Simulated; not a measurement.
# ZrNb2C3: the cost of one run

Method: DFT PBE, scalar-relativistic, plane waves, PAW.

1 further run of the same task is left out (it didn't finish).

### Step 1. The system as given

The structure is tetragonal, space group P4mm (No. 99). Conventional cell: a = 3.184 Å, b = 3.184 Å, c = 9.100 Å, α = 90.00°, β = 90.00°, γ = 90.00°. Zr (site symmetry 4mm) is surrounded by 5 C at 2.25 Å. Nb (site symmetry 4mm) is surrounded by 6 C at 2.25 to 2.31 Å. Nb (site symmetry 4mm) has 5 C at 2.09 to 2.26 Å as nearest neighbours. C (site symmetry 4mm) is surrounded by 5 Nb at 2.26 to 2.27 Å. C (site symmetry 4mm) has 4 Zr at 2.25 Å and 1 Nb at 2.31 Å as nearest neighbours. C (site symmetry 4mm) has 5 Nb at 2.09 to 2.25 Å and 1 Zr at 2.25 Å as nearest neighbours.

As a file:

```xyz
6
Lattice="3.1845 0.0000 0.0000 0.0000 3.1845 0.0000 0.0000 0.0000 9.1003" Properties=species:S:1:pos:R:3 pbc="T T T"
Zr    1.5922    1.5922    1.4369
Nb    0.0000    0.0000    8.3250
Nb    1.5922    1.5922    6.2056
C     0.0000    0.0000    6.0565
C     0.0000    0.0000    1.5357
C     1.5922    1.5922    8.2915
```

It is the end of an earlier relaxation with the same method, from a database cell with other species swapped in; it needn't be the stable form of this composition. At a tolerance of 0.05 Å it has space group P4mm (No. 99); it has 15.38 Å³/atom, an uncorrected energy of -0.34 eV/atom over the elements.

### Step 2. Bands, states and charges

input.yaml

```yaml
crystal:
  lattice:
    - [3.1844939324, 0.0, 0.0]
    - [0.0, 3.1844939324, 0.0]
    - [0.0, 0.0, 9.1003265556]
  atoms:
    - { symbol: Zr, position: [0.5, 0.5, 0.1578994288] }
    - { symbol: Nb, position: [0.0, 0.0, 0.9147997138] }
    - { symbol: Nb, position: [0.5, 0.5, 0.6819068561] }
    - { symbol: C, position: [0.0, 0.0, 0.6655256236] }
    - { symbol: C, position: [0.0, 0.0, 0.1687470904] }
    - { symbol: C, position: [0.5, 0.5, 0.9111232575] }
basis:
  ecutwfc: 420
kpoints:
  mp_grid: { grid: [12, 12, 4] }
  band_path:
    path:
      - [[0.0, 0.0, 0.0], [0.0, 0.5, 0.0], [0.5, 0.5, 0.0], [0.0, 0.0, 0.0], [0.0, 0.0, 0.5], [0.0, 0.5, 0.5], [0.5, 0.5, 0.5], [0.0, 0.0, 0.5]]
      - [[0.0, 0.5, 0.0], [0.0, 0.5, 0.5]]
      - [[0.5, 0.5, 0.0], [0.5, 0.5, 0.5]]
    npoints: 14
hamiltonian:
  xc: pbe
scf:
  occupations: { method: gaussian, width: 0.1 }
  n_extra_bands: 15
output:
  forces: true
  stress: true
  eigenvalues: true
  populations: true
  dos: { projected: true, de: 0.02, nscf_kmesh: { grid: [15, 15, 5] } }
  bader: true
  write_density: true
  write_potential: true
  elf: true
  volumetric_format: npy
```

Run with:

```console
$ dft run input.yaml --threads 1 --pin off --max-ram 2560MiB --backend cpu --events-out ev --progress --plain --runs-dir out
```

**Question.** How long does this run take on 1 thread of Intel Xeon at 2.70GHz, shared host, and how much memory does it need?

About 2.8 min, with a peak of 0.61 GiB.
